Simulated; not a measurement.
# Mo2C3: what a guessed cell relaxes into, part 2 of 4

Where does this trial cell of Mo2C3 go when cell and atoms are let free?

DFT PBE, scalar-relativistic, plane waves, PAW.

## (3) A loose first relaxation

File input.yaml:

```yaml
crystal:
  lattice:
    - [3.662799, 0.0, 0.0]
    - [-1.8313995, 3.17207698, 0.0]
    - [0.0, 0.0, 5.72076238]
  atoms:
    - { symbol: Mo, position: [0.33333333, 0.66666667, 0.25] }
    - { symbol: Mo, position: [0.66666667, 0.33333333, 0.75] }
    - { symbol: C, position: [0.24999999, 0.24999999, 0.0] }
    - { symbol: C, position: [0.75000001, 0.0, 0.0] }
    - { symbol: C, position: [0.0, 0.75000001, 0.0] }
basis:
  ecutwfc: 420
kpoints:
  mp_grid: { grid: [6, 6, 4] }
hamiltonian:
  xc: pbe
scf:
  occupations: { method: gaussian, width: 0.1 }
  lower_state_search: "off"
output:
  forces: true
  stress: true
  eigenvalues: true
relax:
  adjacent_minimum: "off"
  f_tol: 0.04
  max_steps: 70
  cell: { stress_tol: 0.4 }
```

Command:

```bash
dft run input.yaml --threads 1 --pin off --max-ram 2560MiB --backend cpu --events-out ev --progress --plain --runs-dir out
```

The log of the run:

```text
Warning: RAYON_NUM_THREADS=1 ignored (pool sized by the plan → 1); use --threads N
Engine: dft, aarch64-unknown-linux-gnu
Pseudopotentials: kind: paw
Pseudopotential: Mo, paw, valence charge 14, recommended cutoff 420 eV (normal), Mo.paw
Pseudopotential: C, paw, valence charge 4, recommended cutoff 420 eV (normal), C.paw
Functional definition: PBE
  parameter kappa = 0.804
  parameter beta = 0.06672455060314922
  exchange = pbe_x(kappa = kappa, mu = beta*pi^2/3)
  correlation = pbe_c(beta = beta)
Crystal: 5 atoms, lattice volume = 66.468 Å³
Basis set: ecut = 420 eV, 1303 PW (Γ), exchange–correlation on 50×50×80 points (8 copies of the dense FFT grid, shifted against one another)
Bands: 25, of which v1, the nominal top of the filled ones, is band 20 counted from 1 (19 counted from 0)
Symmetry: 6 space group operations
Space group: P321 (ITA 150), of the structure as read, at distance tolerance 4.1e-5 Å
k-points: 24 of 144 (time reversal used)
Non-local potential: Mo, projectors of the file, l = 0: 3, l = 1: 2, l = 2: 2, l = 3: 1
Non-local potential: C, projectors of the file, l = 0: 2, l = 1: 2, l = 2: 1
PAW form: soft (Blöchl's): semilocal exchange-correlation on the pseudo side does not see the compensation charge
PAW one-centre angular grid: Mo, 590 points (default); XC on 64 Gauss nodes
PAW one-centre angular grid: C, 110 points (default); XC on 64 Gauss nodes
Initial density: superposition of atomic densities (neutral atoms: chi_scale 0, normalization atom), corrected by the library's trained network
Initial wavefunctions: pseudopotential atomic-orbital guess
Functional: x = pbe(κ = 0.804, μ = 0.2195149727645171), c = pbe(β = 0.06672455060314922)
SCF iter   1: F=—  HF=-10655.307715 eV  |F-HF|=—  |Δ(HF+E_count)|=         —  Δρ=1.77e-2  dr2=2.09e-1  ethr=1.77e-3  ⟨swp⟩=5.5  Hψ=2488  notcnv=0
preconditioner: auto → Kerker (q_TF=auto, 2.507 Å⁻¹)  [metal: Δε(μ)=0.035 eV  Ē_g=6.858 eV  σ=0.100 eV  W_gap=0.19  n_scr=22 (ndim 8)  ℏωp=22.3 eV  f_vac=0.000  D(μ)=5.39/eV (n_scr^D=54)]
SCF iter   2: F=—  HF=-10655.286312 eV  |F-HF|=—  |Δ(HF+E_count)|=   2.14e-2  Δρ=8.26e-3  dr2=5.25e-2  ethr=5.23e-4  ⟨swp⟩=1.0  Hψ=792  notcnv=0
SCF iter   3: F=—  HF=-10655.281377 eV  |F-HF|=—  |Δ(HF+E_count)|=   4.93e-3  Δρ=1.39e-3  dr2=2.39e-3  ethr=1.31e-4  ⟨swp⟩=2.2  Hψ=727  notcnv=0
SCF iter   4: F=—  HF=-10655.281061 eV  |F-HF|=—  |Δ(HF+E_count)|=   3.17e-4  Δρ=3.08e-4  dr2=1.43e-4  ethr=5.98e-6  ⟨swp⟩=2.1  Hψ=721  notcnv=0
SCF iter   5: F=—  HF=-10655.281040 eV  |F-HF|=—  |Δ(HF+E_count)|=   2.04e-5  Δρ=1.00e-4  dr2=9.08e-6  ethr=3.58e-7  ⟨swp⟩=2.0  Hψ=829  notcnv=0
SCF iter   6: F=—  HF=-10655.281070 eV  |F-HF|=—  |Δ(HF+E_count)|=   2.96e-5  Δρ=2.65e-5  dr2=6.55e-7  ethr=2.27e-8  ⟨swp⟩=2.3  Hψ=846  notcnv=0  defer=1
SCF iter   7: F=-10655.281070 eV  HF=-10655.281070 eV  |F-HF|=6.28e-10  |Δ(HF+E_count)|=   2.95e-8  Δρ=6.25e-6  dr2=3.31e-8  ethr=2.50e-10  ⟨swp⟩=5.5  Hψ=2410  notcnv=0
SCF 1 converged in 7 iterations: F = -10655.281070 eV  dr2 = 3.31e-8
relax step   1: F+E_penalty+E_count = -10655.28106996 eV  Δ(F+E_penalty+E_count) = +0.000e0 eV  max|allowed force component| = 3.146e0 eV/Å  Δτ_max = 0.0000 Å  P = +2.859 GPa  Ω = 66.468 Å³  (7 SCF iters, dr2 threshold 1.00e-7 eV, accepted)
Crystal: 5 atoms, lattice volume = 62.595 Å³
Basis set: ecut = 420 eV, 1183 PW (Γ), exchange–correlation on 50×50×80 points (8 copies of the dense FFT grid, shifted against one another)
Initial density: handed on by an earlier stage of this run
Initial wavefunctions: those handed on with the density
iter 1 solved again at ethr=3.93e-4 eV; its pass at ethr=3.10e-3 eV (dr2=1.57e-1 eV) is discarded
SCF iter   1: F=—  HF=-10655.956242 eV  |F-HF|=—  |Δ(HF+E_count)|=         —  Δρ=1.83e-2  dr2=1.57e-1  ethr=3.93e-4  ⟨swp⟩=1.0  Hψ=3706  notcnv=0
preconditioner: auto → Kerker (q_TF=auto, 2.532 Å⁻¹)  [metal: Δε(μ)=0.007 eV  Ē_g=6.738 eV  σ=0.100 eV  W_gap=0.04  n_scr=22 (ndim 8)  ℏωp=23.0 eV  f_vac=0.000  D(μ)=4.97/eV (n_scr^D=54)]
SCF iter   2: F=—  HF=-10655.933845 eV  |F-HF|=—  |Δ(HF+E_count)|=   2.24e-2  Δρ=9.90e-3  dr2=4.09e-2  ethr=3.93e-4  ⟨swp⟩=1.1  Hψ=602  notcnv=0
SCF iter   3: F=—  HF=-10655.927260 eV  |F-HF|=—  |Δ(HF+E_count)|=   6.58e-3  Δρ=1.47e-3  dr2=1.31e-3  ethr=1.02e-4  ⟨swp⟩=3.0  Hψ=1050  notcnv=0
SCF iter   4: F=—  HF=-10655.927294 eV  |F-HF|=—  |Δ(HF+E_count)|=   3.34e-5  Δρ=3.46e-4  dr2=9.48e-5  ethr=3.28e-6  ⟨swp⟩=2.6  Hψ=861  notcnv=0
SCF iter   5: F=—  HF=-10655.927299 eV  |F-HF|=—  |Δ(HF+E_count)|=   5.47e-6  Δρ=5.42e-5  dr2=2.07e-6  ethr=2.37e-7  ⟨swp⟩=2.5  Hψ=822  notcnv=0
SCF iter   6: F=-10655.927300 eV  HF=-10655.927300 eV  |F-HF|=3.06e-8  |Δ(HF+E_count)|=   4.26e-7  Δρ=1.33e-5  dr2=8.30e-8  ethr=1.25e-9  ⟨swp⟩=5.9  Hψ=2659  notcnv=0
SCF 2 converged in 6 iterations: F = -10655.927300 eV  dr2 = 8.30e-8
relax step   2: F+E_penalty+E_count = -10655.92729982 eV  Δ(F+E_penalty+E_count) = -6.462e-1 eV  max|allowed force component| = 1.926e0 eV/Å  Δτ_max = 0.1423 Å  P = -1.900 GPa  Ω = 62.595 Å³  energy of the carried Pulay correction = +6.676e-3 eV  (6 SCF iters, dr2 threshold 5.00e-7 eV, accepted)
Crystal: 5 atoms, lattice volume = 56.490 Å³
Basis set: ecut = 420 eV, 1103 PW (Γ), exchange–correlation on 50×50×80 points (8 copies of the dense FFT grid, shifted against one another)
SCF iter   1: F=—  HF=-10656.488018 eV  |F-HF|=—  |Δ(HF+E_count)|=         —  Δρ=4.45e-2  dr2=1.59e0  ethr=3.10e-3  ⟨swp⟩=7.2  Hψ=2839  notcnv=0
preconditioner: auto → Kerker (q_TF=auto, 2.576 Å⁻¹)  [metal: Δε(μ)=0.061 eV  Ē_g=7.274 eV  σ=0.100 eV  W_gap=0.31  n_scr=22 (ndim 8)  ℏωp=24.2 eV  f_vac=0.000  D(μ)=3.39/eV (n_scr^D=34)]
SCF iter   2: F=—  HF=-10656.287532 eV  |F-HF|=—  |Δ(HF+E_count)|=   2.00e-1  Δρ=2.34e-2  dr2=4.25e-1  ethr=3.10e-3  ⟨swp⟩=1.0  Hψ=792  notcnv=0
SCF iter   3: F=—  HF=-10656.198616 eV  |F-HF|=—  |Δ(HF+E_count)|=   8.89e-2  Δρ=2.38e-3  dr2=2.19e-3  ethr=1.06e-3  ⟨swp⟩=2.0  Hψ=973  notcnv=0  defer=9
SCF iter   4: F=—  HF=-10656.198596 eV  |F-HF|=—  |Δ(HF+E_count)|=   1.98e-5  Δρ=5.28e-4  dr2=1.08e-4  ethr=5.48e-6  ⟨swp⟩=2.0  Hψ=941  notcnv=0  defer=9
SCF iter   5: F=—  HF=-10656.198608 eV  |F-HF|=—  |Δ(HF+E_count)|=   1.14e-5  Δρ=1.27e-4  dr2=1.07e-5  ethr=2.70e-7  ⟨swp⟩=2.3  Hψ=875  notcnv=0  defer=9
SCF iter   6: F=—  HF=-10656.198610 eV  |F-HF|=—  |Δ(HF+E_count)|=   1.69e-6  Δρ=2.68e-5  dr2=6.25e-7  ethr=2.68e-8  ⟨swp⟩=2.5  Hψ=944  notcnv=0  defer=9
SCF iter   7: F=-10656.198610 eV  HF=-10656.198610 eV  |F-HF|=9.62e-9  |Δ(HF+E_count)|=   2.49e-8  Δρ=5.26e-6  dr2=2.35e-8  ethr=1.25e-9  ⟨swp⟩=6.5  Hψ=2500  notcnv=0
SCF 3 converged in 7 iterations: F = -10656.198610 eV  dr2 = 2.35e-8
relax step   3: F+E_penalty+E_count = -10656.19860956 eV  Δ(F+E_penalty+E_count) = -2.713e-1 eV  max|allowed force component| = 1.996e0 eV/Å  Δτ_max = 0.1431 Å  P = +12.055 GPa  Ω = 56.490 Å³  energy of the carried Pulay correction = +1.806e-2 eV  (7 SCF iters, dr2 threshold 5.00e-7 eV, accepted)
[... from here on, the SCF cycles and remarks between the steps are left out ...]
relax step   4: F+E_penalty+E_count = -10656.36447691 eV  Δ(F+E_penalty+E_count) = -1.659e-1 eV  max|allowed force component| = 5.998e-1 eV/Å  Δτ_max = 0.0216 Å  P = +2.347 GPa  Ω = 58.188 Å³  energy of the carried Pulay correction = +1.478e-2 eV  (6 SCF iters, dr2 threshold 5.00e-7 eV, accepted)
relax step   5: F+E_penalty+E_count = -10656.41582126 eV  Δ(F+E_penalty+E_count) = -5.134e-2 eV  max|allowed force component| = 4.402e-1 eV/Å  Δτ_max = 0.0206 Å  P = -0.551 GPa  Ω = 59.312 Å³  energy of the carried Pulay correction = +1.266e-2 eV  (6 SCF iters, dr2 threshold 5.00e-7 eV, accepted)
relax step   6: F+E_penalty+E_count = -10656.52962823 eV  Δ(F+E_penalty+E_count) = -1.138e-1 eV  max|allowed force component| = 2.282e-1 eV/Å  Δτ_max = 0.0802 Å  P = +0.364 GPa  Ω = 58.765 Å³  energy of the carried Pulay correction = +1.368e-2 eV  (6 SCF iters, dr2 threshold 5.00e-7 eV, accepted)
relax step   7: F+E_penalty+E_count = -10656.67036068 eV  Δ(F+E_penalty+E_count) = -1.407e-1 eV  max|allowed force component| = 3.419e-1 eV/Å  Δτ_max = 0.0584 Å  P = +0.440 GPa  Ω = 58.343 Å³  energy of the carried Pulay correction = +1.448e-2 eV  (6 SCF iters, dr2 threshold 5.00e-7 eV, accepted)
relax step   8: F+E_penalty+E_count = -10656.86789071 eV  Δ(F+E_penalty+E_count) = -1.975e-1 eV  max|allowed force component| = 2.576e-1 eV/Å  Δτ_max = 0.0505 Å  P = +0.728 GPa  Ω = 57.520 Å³  energy of the carried Pulay correction = +1.606e-2 eV  (6 SCF iters, dr2 threshold 5.00e-7 eV, accepted)
relax step   9: F+E_penalty+E_count = -10657.07167792 eV  Δ(F+E_penalty+E_count) = -2.038e-1 eV  max|allowed force component| = 3.738e-1 eV/Å  Δτ_max = 0.0506 Å  P = +1.741 GPa  Ω = 56.273 Å³  energy of the carried Pulay correction = +1.848e-2 eV  (6 SCF iters, dr2 threshold 5.00e-7 eV, accepted)
relax step  10: F+E_penalty+E_count = -10657.35112684 eV  Δ(F+E_penalty+E_count) = -2.794e-1 eV  max|allowed force component| = 4.303e-1 eV/Å  Δτ_max = 0.0558 Å  P = +1.269 GPa  Ω = 54.738 Å³  energy of the carried Pulay correction = +2.153e-2 eV  (6 SCF iters, dr2 threshold 5.00e-7 eV, accepted)
relax step  11: F+E_penalty+E_count = -10657.81571740 eV  Δ(F+E_penalty+E_count) = -4.646e-1 eV  max|allowed force component| = 7.236e-1 eV/Å  Δτ_max = 0.0537 Å  P = +2.469 GPa  Ω = 52.646 Å³  energy of the carried Pulay correction = +2.582e-2 eV  (6 SCF iters, dr2 threshold 5.00e-7 eV, accepted)
relax step  12: F+E_penalty+E_count = -10658.18028177 eV  Δ(F+E_penalty+E_count) = -3.646e-1 eV  max|allowed force component| = 9.239e-1 eV/Å  Δτ_max = 0.0596 Å  P = +5.118 GPa  Ω = 50.136 Å³  energy of the carried Pulay correction = +3.117e-2 eV  (6 SCF iters, dr2 threshold 5.00e-7 eV, accepted)
relax step  13: F+E_penalty+E_count = -10658.22601581 eV  Δ(F+E_penalty+E_count) = -4.573e-2 eV  max|allowed force component| = 1.998e0 eV/Å  Δτ_max = 0.0648 Å  P = +4.146 GPa  Ω = 48.947 Å³  energy of the carried Pulay correction = +3.379e-2 eV  (6 SCF iters, dr2 threshold 5.00e-7 eV, accepted)
relax step  14: F+E_penalty+E_count = -10658.32265729 eV  Δ(F+E_penalty+E_count) = -9.664e-2 eV  max|allowed force component| = 1.543e0 eV/Å  Δτ_max = 0.1662 Å  P = -3.192 GPa  Ω = 49.171 Å³  energy of the carried Pulay correction = +3.329e-2 eV  (6 SCF iters, dr2 threshold 5.00e-7 eV, accepted)
relax step  15: F+E_penalty+E_count = -10658.93895900 eV  Δ(F+E_penalty+E_count) = -6.163e-1 eV  max|allowed force component| = 1.994e0 eV/Å  Δτ_max = 0.2000 Å  P = -1.347 GPa  Ω = 48.542 Å³  energy of the carried Pulay correction = +3.469e-2 eV  (6 SCF iters, dr2 threshold 5.00e-7 eV, accepted)
relax step  16: F+E_penalty+E_count = -10659.51969374 eV  Δ(F+E_penalty+E_count) = -5.807e-1 eV  max|allowed force component| = 8.434e-1 eV/Å  Δτ_max = 0.1952 Å  P = -6.280 GPa  Ω = 49.978 Å³  energy of the carried Pulay correction = +3.152e-2 eV  (6 SCF iters, dr2 threshold 5.00e-7 eV, accepted)
relax step  17: F+E_penalty+E_count = -10659.55540543 eV  Δ(F+E_penalty+E_count) = -3.571e-2 eV  max|allowed force component| = 7.311e-1 eV/Å  Δτ_max = 0.0362 Å  P = -2.940 GPa  Ω = 49.156 Å³  energy of the carried Pulay correction = +3.332e-2 eV  (6 SCF iters, dr2 threshold 5.00e-7 eV, accepted)
relax step  18: F+E_penalty+E_count = -10659.58774355 eV  Δ(F+E_penalty+E_count) = -3.234e-2 eV  max|allowed force component| = 2.895e-1 eV/Å  Δτ_max = 0.0675 Å  P = +3.823 GPa  Ω = 48.256 Å³  energy of the carried Pulay correction = +3.533e-2 eV  (6 SCF iters, dr2 threshold 5.00e-7 eV, accepted)
relax step  19: F+E_penalty+E_count = -10659.59822557 eV  Δ(F+E_penalty+E_count) = -1.048e-2 eV  max|allowed force component| = 4.809e-2 eV/Å  Δτ_max = 0.0202 Å  P = -0.855 GPa  Ω = 48.853 Å³  energy of the carried Pulay correction = +3.399e-2 eV  (6 SCF iters, dr2 threshold 5.00e-7 eV, accepted)
relax step  20: F+E_penalty+E_count = -10659.59898755 eV  Δ(F+E_penalty+E_count) = -7.620e-4 eV  max|allowed force component| = 4.021e-3 eV/Å  Δτ_max = 0.0047 Å  P = +0.048 GPa  Ω = 48.732 Å³  energy of the carried Pulay correction = +3.426e-2 eV  (6 SCF iters, dr2 threshold 5.00e-7 eV, accepted)
relax step  21: F+E_penalty+E_count = -10659.71526713 eV  Δ(F+E_penalty+E_count) = -1.163e-1 eV  max|allowed force component| = 1.260e-1 eV/Å  Δτ_max = 0.0000 Å  P = +2.491 GPa  Ω = 48.732 Å³  stress off target by 3.86e0 GPa  SCF on the basis re-selected at this cell (its energy is not comparable with the rows above)  (6 SCF iters)
relax step  22: F+E_penalty+E_count = -10659.72040464 eV  Δ(F+E_penalty+E_count) = -5.138e-3 eV  max|allowed force component| = 1.807e-3 eV/Å  Δτ_max = 0.0022 Å  P = +0.323 GPa  Ω = 48.972 Å³  energy of the carried Pulay correction = -5.084e-4 eV  (6 SCF iters, dr2 threshold 5.00e-7 eV, accepted)
iter 1 solved again at ethr=3.14e-8 eV; its pass at ethr=3.10e-3 eV (dr2=1.25e-5 eV) is discarded
SCF iter   1: F=—  HF=-10659.721061 eV  |F-HF|=—  |Δ(HF+E_count)|=         —  Δρ=8.55e-5  dr2=1.98e-7  ethr=3.14e-8  ⟨swp⟩=3.7  Hψ=4363  notcnv=0
preconditioner: auto → none  [insulator: Δε(μ)=0.152 eV  Ē_g=7.938 eV  σ=0.100 eV  W_gap=0.59  n_scr=8 (ndim 8)  ℏωp=26.0 eV  f_vac=0.000  D(μ)=1.68/eV (n_scr^D=8)  ε∞_Penn≈11.7]
SCF iter   2: F=—  HF=-10659.721129 eV  |F-HF|=—  |Δ(HF+E_count)|=   6.88e-5  Δρ=4.25e-5  dr2=4.23e-8  ethr=4.95e-10  ⟨swp⟩=2.1  Hψ=851  notcnv=0
iter 3 did not close the SCF: its close was put off for the readings that it lacked (scf_convergence_deferred on its scf_iter line)
SCF iter   3: F=-10659.721131 eV  HF=-10659.721131 eV  |F-HF|=1.26e-8  |Δ(HF+E_count)|=   1.76e-6  Δρ=4.08e-6  dr2=1.79e-9  ethr=1.06e-10  ⟨swp⟩=2.0  Hψ=815  notcnv=0
iter 4 did not close the SCF: its close was put off for the readings that it lacked (scf_convergence_deferred on its scf_iter line)
SCF iter   4: F=-10659.721131 eV  HF=-10659.721131 eV  |F-HF|=6.00e-11  |Δ(HF+E_count)|=   1.35e-8  Δρ=4.35e-7  dr2=2.25e-11  ethr=4.47e-12  ⟨swp⟩=2.3  Hψ=923  notcnv=0
iter 5 did not close the SCF: its close was put off for the readings that it lacked (scf_convergence_deferred on its scf_iter line)
SCF iter   5: F=-10659.721131 eV  HF=-10659.721131 eV  |F-HF|=3.64e-12  |Δ(HF+E_count)|=  6.37e-11  Δρ=5.52e-8  dr2=6.59e-13  ethr=1.00e-12  ⟨swp⟩=1.0  Hψ=600  notcnv=0
iter 6 did not close the SCF: its close was put off for the readings that it lacked (scf_convergence_deferred on its scf_iter line)
SCF iter   6: F=-10659.721131 eV  HF=-10659.721131 eV  |F-HF|=1.82e-12  |Δ(HF+E_count)|=  1.82e-12  Δρ=1.51e-8  dr2=9.04e-14  ethr=1.00e-12  ⟨swp⟩=1.0  Hψ=600  notcnv=0
SCF iter   7: F=-10659.721131 eV  HF=-10659.721131 eV  |F-HF|=0.00e0  |Δ(HF+E_count)|=  1.82e-12  Δρ=3.96e-9  dr2=2.83e-15  ethr=1.00e-12  ⟨swp⟩=1.0  Hψ=1296  notcnv=0
SCF 23 converged in 7 iterations: F = -10659.721131 eV  dr2 = 2.83e-15
relax step  23: F+E_penalty+E_count = -10659.72113119 eV  Δ(F+E_penalty+E_count) = -7.266e-4 eV  max|allowed force component| = 1.646e-3 eV/Å  Δτ_max = 0.0000 Å  P = +0.338 GPa  Ω = 48.972 Å³  stress off target by 3.77e-1 GPa  SCF on the basis re-selected at this cell (its energy is not comparable with the rows above)  (7 SCF iters)
basis re-selected at this cell: Δ(F+E_penalty+E_count) = -7.266e-4 eV, ΔP = +0.014 GPa vs the last step (what re-selecting the basis moved, of the pressure what is left beyond the Pulay correction that the steps carried, after the strain that the cell walked since its last selection, with what the two solves' SCF thresholds leave and, on support functions, any second-order correction that the steps lacked; it is no measure of the basis error at this ecutwfc). This SCF's stress stands 3.77e-1 GPa from its target on what of the cell is left free (relax.cell.stress_tol is 4.00e-1 GPa) and its largest allowed force component is 1.65e-3 eV/Å (relax.f_tol is 4.00e-2 eV/Å): within both
SCF converged after 7 iterations
Free energy (F): -10659.721131 eV
Harris-Foulkes:  -10659.721131 eV  (|F-HF|=0.00e0)
Internal energy: -10659.712725 eV  (E = F + TS)
E sigma→0 (E₀):  -10659.716928 eV
Entropy (-TS):   -0.008407 eV (-1.681 meV/atom)
Fermi energy:    18.201571 eV
--- Per-component energies (eV) ---
  E_band       = -73.754984
  E_kinetic    = 1150.706464
  E_local      = -1932.103435  (includes V_loc(G=0)·N_el)
  E_nonlocal   = 366.731122
  E_hartree    = 642.482716
  E_xc         = -511.057616
  E_vxc        = -636.900743  (∫ρ·V_xc dr)
  E_paw        = -6699.630617  (= ΣΔE_a)
  E_vpaw       = -307.153914  (= ΣTr[D̂ρ^β])
  E_aug_tail   = 0.000090  (compensation charges beyond the density's cutoff)
  E_ewald      = -3676.841448
  E_smearing   = -0.008407  (= −TS)
  E_closure    = -0.000000  (closes the sum)
  Σ components = -10659.721131   (vs F -10659.721131, Δ=0.00e0)
--- Forces (eV/Å), atoms counted from 1 ---
  atom   1  Mo     0.00000000    -0.00000000     0.00002929
  atom   2  Mo     0.00000000     0.00000000    -0.00002929
  atom   3  C     -0.00082290    -0.00142531     0.00000000
  atom   4  C      0.00164581     0.00000000     0.00000000
  atom   5  C     -0.00082290     0.00142531     0.00000000
  max |Σ_I F_I| component: 3.14e-16 eV/Å
--- Stress (GPa, compression-positive) ---
        0.318128       0.000000      -0.000000
        0.000000       0.318128       0.000000
       -0.000000      -0.000000       0.376674
  P = ⅓ Tr σ = 0.3376 GPa (3.376 kbar)
--- Band table (eV; the first three rows and the last of 24) ---
  k-point 0: bands = ["-42.8544", "-42.4386", "-17.4575", "-17.4575", "-16.8004", "-16.4646", "-16.2185", "-16.2185", "0.6200", "8.7886", "8.7886", "9.8812", "13.8386", "13.8386", "14.8424", "14.8982", "15.1937", "16.2444", "16.2444", "17.5716", "17.5716", "18.6798", "18.6798", "20.3819", "20.3819"]
  k-point 1: bands = ["-42.8309", "-42.4180", "-17.4208", "-17.4208", "-17.0761", "-16.6827", "-16.1924", "-16.1924", "1.1229", "8.9844", "8.9844", "10.6136", "12.0024", "12.0549", "12.0549", "15.6175", "15.6175", "17.1783", "17.4529", "17.5383", "17.5383", "19.9980", "19.9980", "21.4887", "21.4887"]
  k-point 2: bands = ["-42.8072", "-42.3973", "-17.3837", "-17.3837", "-17.3408", "-16.8946", "-16.1661", "-16.1661", "1.7089", "9.1628", "9.1628", "9.7782", "11.1007", "11.1007", "12.2550", "14.4991", "14.4991", "17.7424", "17.7424", "18.9172", "20.6460", "20.6460", "20.9925", "22.2465", "23.4471"]
  k-point 23: bands = ["-42.6053", "-42.6053", "-17.5565", "-17.1183", "-17.1183", "-16.7793", "-16.7793", "-15.9715", "1.5768", "8.2061", "8.2061", "10.5249", "11.0820", "14.7251", "14.7251", "14.8893", "14.8893", "16.7932", "17.4050", "17.4050", "17.8633", "19.7210", "19.7210", "21.2958", "21.8441"]
--- Relaxed structure (21 steps of the walk, 21 accepted, 2 SCFs on fresh bases) ---
  F+E_penalty+E_count = -10659.72113119 eV   max|allowed force component| = 1.646e-3 eV/Å   (the final SCF, on the basis selected at the relaxed cell)
  cell:  # Å, volume = 48.9720 Å³
    - [4.359555863575135, -1.6280902420074165e-32, -1.3602466123260314e-16]
    - [-2.1797779317875676, 3.7754861270734734, 3.40061653081508e-17]
    - [-2.1245085113715717e-16, -6.132927804680137e-17, 2.9753138276985722]
  atoms:
    - { symbol: Mo, position: [0.3333333333333335, 0.6666666666666666, 0.4999995414433722] }
    - { symbol: Mo, position: [0.6666666666666665, 0.33333333333333337, 0.5000004585566279] }
    - { symbol: C, position: [0.2131545334398115, 0.2131545334398115, -2.5108000991428373e-18] }
    - { symbol: C, position: [0.7868454665601884, -4.4091641239254655e-19, 2.7816986831998885e-18] }
    - { symbol: C, position: [5.551115123125783e-17, 0.7868454665601885, -9.986575899020592e-19] }
```

It took 1.7 min on 1 thread of Arm Neoverse V1, shared host; peak memory 0.35 GiB.

The steps of the relaxation:

| step | energy from step 1 (eV/cell) | largest force component (eV/Å) | pressure (GPa) | volume (Å³) |
| --- | --- | --- | --- | --- |
| 1 | 0.0000 | 3.1464 | 2.86 | 66.47 |
| 2 | -0.6462 | 1.9256 | -1.90 | 62.59 |
| 3 | -0.9175 | 1.9962 | 12.06 | 56.49 |
| 4 | -1.0834 | 0.5998 | 2.35 | 58.19 |
| 5 | -1.1348 | 0.4402 | -0.55 | 59.31 |
| 6 | -1.2486 | 0.2282 | 0.36 | 58.76 |
| 7 | -1.3893 | 0.3419 | 0.44 | 58.34 |
| 8 | -1.5868 | 0.2576 | 0.73 | 57.52 |
| 9 | -1.7906 | 0.3738 | 1.74 | 56.27 |
| 10 | -2.0701 | 0.4303 | 1.27 | 54.74 |
| 11 | -2.5346 | 0.7236 | 2.47 | 52.65 |
| 12 | -2.8992 | 0.9239 | 5.12 | 50.14 |
| 13 | -2.9449 | 1.9985 | 4.15 | 48.95 |
| 14 | -3.0416 | 1.5429 | -3.19 | 49.17 |
| 15 | -3.6579 | 1.9939 | -1.35 | 48.54 |
| 16 | -4.2386 | 0.8434 | -6.28 | 49.98 |
| 17 | -4.2743 | 0.7311 | -2.94 | 49.16 |
| 18 | -4.3067 | 0.2895 | 3.82 | 48.26 |
| 19 | -4.3172 | 0.0481 | -0.85 | 48.85 |
| 20 | -4.3179 | 0.0040 | 0.05 | 48.73 |
| 21 | -4.4342 | 0.1260 | 2.49 | 48.73 |
| 22 | -4.4393 | 0.0018 | 0.32 | 48.97 |
| 23 | -4.4401 | 0.0016 | 0.34 | 48.97 |

Step 1 is the start. Steps 21, 23 each repeat the geometry before them on a plane-wave basis chosen anew, so the energy can jump there without any move.

|  | before | after | change |
| --- | --- | --- | --- |
| a (Å) | 3.663 | 4.360 | +19.0 % |
| b (Å) | 3.663 | 4.360 | +19.0 % |
| c (Å) | 5.721 | 2.975 | -48.0 % |
| volume (Å³/atom) | 13.29 | 9.79 | -26.3 % |
| shortest distance (Å) | 1.586 | 1.610 | +1.5 % |
| space group (0.01 Å) | P321 | P-62m | changed |

(Part 2 of 4 ends here.)
